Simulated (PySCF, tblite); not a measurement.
# C6H18BP: geometry, infrared bands and NMR shifts

What infrared bands and NMR shifts should C6H18BP (`[BH3-][P+](C)(C)CC(C)C`) show?

Computed with tblite 0.8.0 and PySCF 2.14.0, with density-fitted response routines of our own, on a single molecule in the gas phase. Atoms count from 0, in the outputs and in this text.

## (1) The starting structure

26 atoms, charge 0, multiplicity 1; geometry from: force field or distance geometry start.

Bonds of the start (Å): B0–P1 1.88, P1–C2 1.83, P1–C3 1.82, P1–C4 1.82, C4–C5 1.51, C5–C6 1.52, C5–C7 1.51, B0–H8 1.19, B0–H9 1.20, B0–H10 1.18, C2–H11 1.12, C2–H12 1.10, C2–H13 1.11, C3–H14 1.10, C3–H15 1.12, C3–H16 1.09, C4–H17 1.11, C4–H18 1.12, C5–H19 1.11, C6–H20 1.12, C6–H21 1.09, C6–H22 1.13, C7–H23 1.15, C7–H24 1.10, C7–H25 1.08.

## (2) Relaxing the molecule with GFN2-xTB

Job settings and geometry (Å):

```
{"job": {"kind": "relax", "xc": "GFN2-xTB", "basis": "xTB"}, "charge": 0, "multiplicity": 1}
B      1.122200     1.722000    -0.837800
P      1.234800     0.004100    -0.071100
C      2.841300    -0.045400     0.798900
C      1.120500    -1.289500    -1.339400
C     -0.158100    -0.137000     1.096900
C     -1.427000    -0.509100     0.370400
C     -2.585900    -0.614600     1.351300
C     -1.873100     0.520500    -0.644700
H      0.163000     2.292000    -0.420200
H      0.913500     1.527300    -2.008100
H      2.108900     2.354600    -0.674500
H      2.858400     0.903300     1.398000
H      2.947600    -0.923100     1.454600
H      3.628800     0.030600     0.020000
H      2.136800    -1.476300    -1.723600
H      0.688200    -2.216000    -0.892200
H      0.552300    -0.868000    -2.168400
H      0.075200    -0.946900     1.819600
H     -0.253700     0.819200     1.669900
H     -1.241800    -1.473500    -0.138400
H     -3.514300    -0.284900     0.815100
H     -2.711100    -1.657800     1.657500
H     -2.446800     0.091500     2.217000
H     -2.873900     0.130500    -1.041900
H     -2.078300     1.477900    -0.141700
H     -1.248600     0.591300    -1.524100
```

The run is started by

```
OMP_NUM_THREADS=1 python probes_run.py task.json out
```

This one command runs all jobs of the session in turn.

The log of the run:

```text
step      E/eV     max force
  0    -700.80952    2.025
  1    -701.05605    1.117
  2    -701.18637    0.814
  3    -701.26112    0.552
  4    -701.32820    0.462
  5    -701.35712    0.398
  6    -701.39303    0.378
  7    -701.43225    0.430
  8    -701.47417    0.475
  9    -701.51142    0.424
 10    -701.54507    0.372
 11    -701.57361    0.365
 12    -701.59734    0.296
 13    -701.61709    0.332
 14    -701.63373    0.280
 15    -701.64848    0.270
 16    -701.66177    0.208
 17    -701.67228    0.204
 18    -701.67999    0.209
 19    -701.68666    0.183
 20    -701.69371    0.217
 21    -701.70134    0.193
 22    -701.70865    0.173
 23    -701.71460    0.137
 24    -701.71926    0.134
 25    -701.72330    0.143
 26    -701.72714    0.185
 27    -701.73106    0.157
 28    -701.73517    0.128
 29    -701.73952    0.150
 30    -701.74423    0.180
 31    -701.74947    0.244
 32    -701.75536    0.235
 33    -701.76163    0.185
 34    -701.76765    0.179
 35    -701.77339    0.179
 36    -701.77977    0.182
 37    -701.78696    0.172
 38    -701.79400    0.164
 39    -701.80029    0.160
 40    -701.80465    0.227
 41    -701.80603    0.264
 42    -701.81169    0.134
 43    -701.81401    0.113
 44    -701.81679    0.094
 45    -701.81813    0.115
 46    -701.81981    0.095
 47    -701.82087    0.054
 48    -701.82163    0.056
 49    -701.82225    0.062
 50    -701.82313    0.061
 51    -701.82409    0.074
 52    -701.82509    0.069
 53    -701.82610    0.072
 54    -701.82727    0.085
 55    -701.82855    0.084
 56    -701.82975    0.068
 57    -701.83081    0.069
 58    -701.83191    0.067
 59    -701.83319    0.088
 60    -701.83450    0.079
 61    -701.83561    0.066
 62    -701.83647    0.053
 63    -701.83721    0.050
 64    -701.83796    0.054
 65    -701.83881    0.062
 66    -701.83998    0.071
 67    -701.84175    0.089
 68    -701.84396    0.115
 69    -701.84531    0.109
 70    -701.84626    0.074
 71    -701.84716    0.046
 72    -701.84756    0.037
 73    -701.84806    0.036
 74    -701.84853    0.045
 75    -701.84893    0.047
 76    -701.84923    0.049
 77    -701.84954    0.042
 78    -701.84990    0.034
 79    -701.85025    0.037
 80    -701.85060    0.040
 81    -701.85103    0.042
 82    -701.85169    0.044
 83    -701.85257    0.061
 84    -701.85349    0.061
 85    -701.85428    0.052
 86    -701.85494    0.048
 87    -701.85531    0.077
 88    -701.85591    0.038
 89    -701.85626    0.026
 90    -701.85651    0.024
 91    -701.85664    0.028
 92    -701.85691    0.027
 93    -701.85711    0.023
 94    -701.85727    0.023
 95    -701.85739    0.024
 96    -701.85757    0.023
 97    -701.85779    0.028
 98    -701.85800    0.026
 99    -701.85814    0.027
100    -701.85823    0.022
101    -701.85835    0.020
102    -701.85850    0.020
103    -701.85863    0.018
104    -701.85870    0.016
105    -701.85874    0.016
106    -701.85878    0.014
107    -701.85884    0.012
108    -701.85889    0.014
109    -701.85893    0.014
110    -701.85897    0.013
111    -701.85900    0.011
112    -701.85903    0.011
113    -701.85907    0.012
114    -701.85910    0.016
115    -701.85914    0.016
116    -701.85917    0.013
117    -701.85921    0.014
118    -701.85925    0.013
119    -701.85928    0.014
120    -701.85930    0.013
121    -701.85933    0.011
122    -701.85936    0.011
123    -701.85941    0.013
124    -701.85945    0.017
125    -701.85950    0.017
126    -701.85956    0.015
127    -701.85963    0.017
128    -701.85972    0.020
129    -701.85982    0.028
130    -701.85992    0.032
131    -701.86000    0.027
132    -701.86006    0.018
133    -701.86011    0.012
134    -701.86013    0.010
```

Step by step: (not every step is listed)

```
step  energy from step 0 (eV)  largest force (eV/Å)
   0                   0.0000                2.0248
   1                  -0.2465                1.1165
   2                  -0.3768                0.8137
   3                  -0.4516                0.5524
   4                  -0.5187                0.4620
   5                  -0.5476                0.3975
   6                  -0.5835                0.3777
   7                  -0.6227                0.4301
   8                  -0.6646                0.4751
  20                  -0.8842                0.2172
  32                  -0.9458                0.2348
  44                  -1.0073                0.0943
  56                  -1.0202                0.0675
  68                  -1.0344                0.1151
  80                  -1.0411                0.0400
  92                  -1.0474                0.0271
 104                  -1.0492                0.0161
 116                  -1.0496                0.0135
 128                  -1.0502                0.0198
 129                  -1.0503                0.0285
 130                  -1.0504                0.0322
 131                  -1.0505                0.0273
 132                  -1.0505                0.0181
 133                  -1.0506                0.0122
 134                  -1.0506                0.0099
```

Distances of close pairs at the start and the end, largest changes first:

```csv
bond,before (Å),after (Å),change (Å)
C7–H23,1.145,1.088,-0.057
B0–P1,1.885,1.932,+0.047
C6–H22,1.126,1.088,-0.038
C6–H20,1.122,1.087,-0.034
C2–H11,1.122,1.088,-0.034
P1–C4,1.823,1.855,+0.032
C3–H15,1.116,1.089,-0.027
C4–H18,1.119,1.095,-0.024
```

The end geometry stands in the next job.

## (3) Vibrational analysis with GFN2-xTB

Job settings and geometry (Å):

```
{"job": {"kind": "ir", "xc": "GFN2-xTB", "basis": "xTB"}, "charge": 0, "multiplicity": 1}
B      1.371775     1.899513    -1.148883
P      1.174653     0.221351    -0.212961
C      2.590859    -0.038007     0.925781
C      1.265374    -1.300900    -1.238662
C     -0.225288    -0.125274     0.953550
C     -1.559642    -0.490470     0.302775
C     -2.580651    -0.833964     1.387781
C     -2.072376     0.648168    -0.570212
H      1.242715     2.736247    -0.309202
H      0.549192     1.952013    -2.006457
H      2.484667     1.830872    -1.578930
H      2.563939     0.725027     1.701314
H      2.568666    -1.026407     1.382386
H      3.511900     0.082494     0.359096
H      2.217947    -1.289714    -1.766113
H      1.193461    -2.202229    -0.631585
H      0.466125    -1.288714    -1.976881
H      0.088995    -0.932482     1.623149
H     -0.348811     0.781079     1.554558
H     -1.415975    -1.377909    -0.324217
H     -3.533117    -1.105758     0.939042
H     -2.238412    -1.668668     1.996355
H     -2.742024     0.022162     2.039433
H     -3.002025     0.366062    -1.060346
H     -2.255370     1.535025     0.032555
H     -1.337623     0.903097    -1.330208
```

The log of the run:

```text
mode    cm-1     km/mol
  1      20.3      2.32
  2      79.8      2.32
  3     128.5      2.66
  4     136.6      1.82
  5     144.6      0.60
  6     157.2      1.20
  7     189.9      0.03
  8     193.7      2.98
  9     207.2      2.29
 10     223.0      0.14
 11     240.5      1.26
 12     256.2      0.70
 13     267.3      0.85
 14     331.4      2.05
 15     401.9      1.51
 16     433.1      2.69
 17     530.9      4.30
 18     714.8     21.46
 19     727.9      9.00
 20     739.1     39.83
 21     744.9      9.14
 22     758.0      9.83
 23     813.2     10.72
 24     838.0     39.98
 25     851.5      0.92
 26     887.0     12.14
 27     903.2     81.20
 28     917.0    124.22
 29     948.2      0.77
 30     986.3      4.10
 31     988.3      3.55
 32    1058.4     55.11
 33    1095.2    175.73
 34    1135.1      5.44
 35    1183.2     12.03
 36    1211.4     40.25
 37    1213.7      4.44
 38    1223.9     39.26
 39    1238.7      2.63
 40    1310.8      6.16
 41    1317.7      3.08
 42    1325.8      3.21
 43    1333.4      8.53
 44    1408.9      4.76
 45    1420.8      2.45
 46    1427.4      0.77
 47    1435.7      1.78
 48    1437.0      2.60
 49    1444.1      4.75
 50    1452.6      4.71
 51    1486.8      2.71
 52    1494.6      1.87
 53    1504.6      3.55
 54    1505.1      4.06
 55    2402.7    219.40
 56    2428.7    185.06
 57    2455.0    168.38
 58    2920.3     17.30
 59    2926.1     45.93
 60    2941.1     22.01
 61    2990.7      0.15
 62    2994.2     25.46
 63    3007.2      6.32
 64    3015.1     12.57
 65    3016.9     12.43
 66    3018.0      8.80
 67    3025.4     32.36
 68    3028.8     15.23
 69    3032.3     44.37
 70    3035.9     47.23
 71    3040.9     39.23
 72    3042.2     17.22
```

The strongest bands and the atoms that carry them (share of the mass-weighted mode):

```csv
cm⁻¹,km/mol,atoms
903,81.2,"H14 15 %, H13 13 %, P1 11 %, H11 11 %"
917,124.2,"H12 18 %, H15 17 %, P1 12 %"
1058,55.1,"H17 30 %, H18 23 %, H19 11 %"
1095,175.7,"H8 30 %, H10 26 %, H9 26 %, B0 15 %"
2403,219.4,H10 88 %
2429,185.1,H8 87 %
2455,168.4,H9 88 %
3036,47.2,"H24 54 %, H20 14 %, H25 14 %"
```

## (4) Nuclear shieldings: PBE0/pcSseg-1

The job, as its differences from that of step 3:

```diff
@@ -1,2 +1,2 @@
-{"job": {"kind": "ir", "xc": "GFN2-xTB", "basis": "xTB"}, "charge": 0, "multiplicity": 1}
+{"job": {"kind": "nmr", "xc": "PBE0", "basis": "pcSseg-1"}, "charge": 0, "multiplicity": 1}
 B      1.371775     1.899513    -1.148883
```

Method: GIAO PBE0/pcSseg-1 NMR shielding, non-relativistic, gas phase.

The log of the run:

```text
coarse grid: 20392 points
cycle   1  E = -605.0280924092  dE =  4.945e-01  |g| = 5.789e-01  |ddm| = 4.206e+00
cycle   2  E = -605.0340828656  dE = -5.990e-03  |g| = 5.769e-01  |ddm| = 1.226e+00
cycle   3  E = -605.1270866628  dE = -9.300e-02  |g| = 4.145e-02  |ddm| = 5.916e-01
cycle   4  E = -605.1274184153  dE = -3.318e-04  |g| = 2.126e-02  |ddm| = 6.601e-02
cycle   5  E = -605.1275386027  dE = -1.202e-04  |g| = 3.366e-03  |ddm| = 2.279e-02
cycle   6  E = -605.1275412848  dE = -2.682e-06  |g| = 9.525e-04  |ddm| = 4.472e-03
final grid: 187080 points
cycle   7  E = -605.1768181493  dE = -7.443e-05  |g| = 1.084e-02  |ddm| = 4.539e-02
cycle   8  E = -605.1768131723  dE =  4.977e-06  |g| = 1.187e-02  |ddm| = 1.833e-02
cycle   9  E = -605.1768487366  dE = -3.556e-05  |g| = 7.139e-04  |ddm| = 9.592e-03
cycle  10  E = -605.1768488740  dE = -1.374e-07  |g| = 2.101e-04  |ddm| = 1.055e-03
cycle  11  E = -605.1768488861  dE = -1.211e-08  |g| = 5.735e-05  |ddm| = 2.706e-04
cycle  12  E = -605.1768488868  dE = -7.358e-10  |g| = 1.828e-05  |ddm| = 6.727e-05
converged SCF energy = -605.1768488868

GIAO shielding tensors (ppm)
atom      isotropic    diamagn.    paramagn.     s11        s22        s33       span
  0 B      145.362     190.201     -44.839    137.525    142.315    156.246     18.721
  1 P      335.676     968.936    -633.260    303.201    334.336    369.490     66.289
  2 C      167.087     255.267     -88.180    149.863    163.110    188.289     38.427
  3 C      173.133     256.124     -82.990    161.606    169.273    188.521     26.915
  4 C      142.551     259.112    -116.560    121.445    140.673    165.536     44.091
  5 C      157.689     247.323     -89.634    152.626    158.123    162.318      9.691
  6 C      159.173     246.941     -87.769    140.669    148.740    188.109     47.440
  7 C      162.684     250.289     -87.605    151.644    153.684    182.723     31.079
  8 H       30.861      30.488       0.373     27.919     28.958     35.708      7.789
  9 H       30.797      30.116       0.681     26.984     30.523     34.885      7.901
 10 H       30.957      30.541       0.416     27.184     29.401     36.285      9.101
 11 H       30.323      31.695      -1.372     26.188     27.857     36.924     10.736
 12 H       30.824      32.644      -1.820     26.408     28.804     37.261     10.853
 13 H       30.466      30.697      -0.231     25.893     27.835     37.671     11.778
 14 H       30.465      31.235      -0.771     25.947     27.780     37.666     11.719
 15 H       30.818      33.408      -2.591     26.737     28.383     37.333     10.595
 16 H       30.262      33.150      -2.887     25.610     28.867     36.310     10.701
 17 H       30.245      36.899      -6.655     24.479     32.058     34.197      9.717
 18 H       30.276      36.251      -5.975     26.537     30.571     33.720      7.183
 19 H       30.192      35.162      -4.970     25.620     30.876     34.081      8.460
 20 H       30.466      29.238       1.228     25.906     27.688     37.803     11.897
 21 H       30.654      30.330       0.325     25.946     28.561     37.455     11.509
 22 H       30.904      30.394       0.510     27.427     28.958     36.327      8.900
 23 H       30.717      31.159      -0.442     26.360     27.872     37.918     11.557
 24 H       31.123      32.387      -1.264     28.110     28.999     36.261      8.151
 25 H       29.719      32.696      -2.977     22.940     30.538     35.681     12.740
```

It took 50 s on 1 thread of Arm Neoverse V1, shared host; peak memory 0.99 GiB.

Shifts follow as δ = σ(reference) − σ, with reference shieldings (ppm) from runs at the same level and on the same kind of geometry: ¹H TMS 31.72, ¹³C TMS 186.9, ³¹P H3PO4 318.4, ¹¹B BF3·OEt2 100.1. The references are single molecules in the gas phase, so shifts against H2O, NH3, PH3, H3PO4 or CFCl3 are not on the usual liquid scales and can be off by tens of ppm. Atoms listed in one row are averaged.

| atoms | environment | σ (ppm) | δ (ppm) | δ scaled to CDCl3 |
| --- | --- | --- | --- | --- |
| C4 | sp3 CH2 bonded to P | 142.6 | 44.4 | 41.4 |
| C5 | sp3 CH | 157.7 | 29.2 | 26.6 |
| C6, C7 | methyl carbon | 160.9 | 26.0 | 23.5 |
| C2, C3 | methyl carbon bonded to P | 170.1 | 16.8 | 14.5 |
| H19 | hydrogen on an sp3 CH | 30.19 | 1.52 | 1.54 |
| H17, H18 | hydrogen on an sp3 CH2 bonded to P | 30.26 | 1.46 | 1.48 |
| H11, H12, H13, H14, H15, H16 | hydrogen on a methyl carbon bonded to P | 30.53 | 1.19 | 1.23 |
| H20, H21, H22, H23, H24, H25 | hydrogen on a methyl carbon | 30.60 | 1.12 | 1.16 |
| H8, H9, H10 | hydrogen on a boron bonded to P | 30.87 | 0.85 | – |
| B0 | boron bonded to P, 3 H | 145.4 | -45.3 | – |
| P1 | phosphorus bonded to 3 C, B | 335.7 | -17.3 | – |

The scaled column applies a straight-line fit of computed shieldings to shifts measured in CDCl3 (root-mean-square error 0.16 ppm for H, 1.9 ppm for C).

Charges from the same density, by scheme (e):

```
 atoms  Mulliken    IAO  Hirshfeld  ESP fit
    B0     -0.15  -0.68      -0.17    -0.28
    P1      0.21   1.04       0.39     0.80
C2, C3     -0.43  -0.62      -0.15    -0.71
    C4     -0.34  -0.45      -0.10    -0.57
    C5     -0.41  -0.08      -0.02     0.52
C6, C7     -0.21  -0.42      -0.12    -0.55
```

Mayer bond orders: B0–P1 0.83, P1–C2 1.00, P1–C3 0.99, P1–C4 0.93, C4–C5 1.00, C5–C6 1.04, C5–C7 1.03.

## (5) Outcome

| quantity | value |
| --- | --- |
| strongest single infrared mode (GFN2-xTB) | 2403 cm⁻¹, 219 km/mol |
| zero-point energy (GFN2-xTB) | 141.2 kcal/mol |
| ¹³C shifts against TMS (PBE0/pcSseg-1, means over atoms taken as alike) | 44.4, 29.2, 26.0, 16.8 ppm |
| ¹H shifts against TMS (PBE0/pcSseg-1, means over atoms taken as alike) | 1.52, 1.46, 1.19, 1.12, 0.85 ppm |
| ¹¹B shifts against BF3·OEt2 (PBE0/pcSseg-1) | -45.3 ppm |
| ³¹P shifts against H3PO4 (PBE0/pcSseg-1) | -17.3 ppm |

What this shows: Relaxing lowered the energy by 1.051 eV in 134 steps; the close pair that moved most is C7–H23, from 1.145 to 1.088 Å. No mode is imaginary among the 72: a minimum at this level. The strongest single mode, at 2403 cm⁻¹, moves mainly H10. Unscaled tight-binding wavenumbers are off by several per cent, some by more. Its intensities can rank the bands wrongly. At PBE0/pcSseg-1: Shielding is most anisotropic at P1 (span 66 ppm, paramagnetic term -633 ppm).
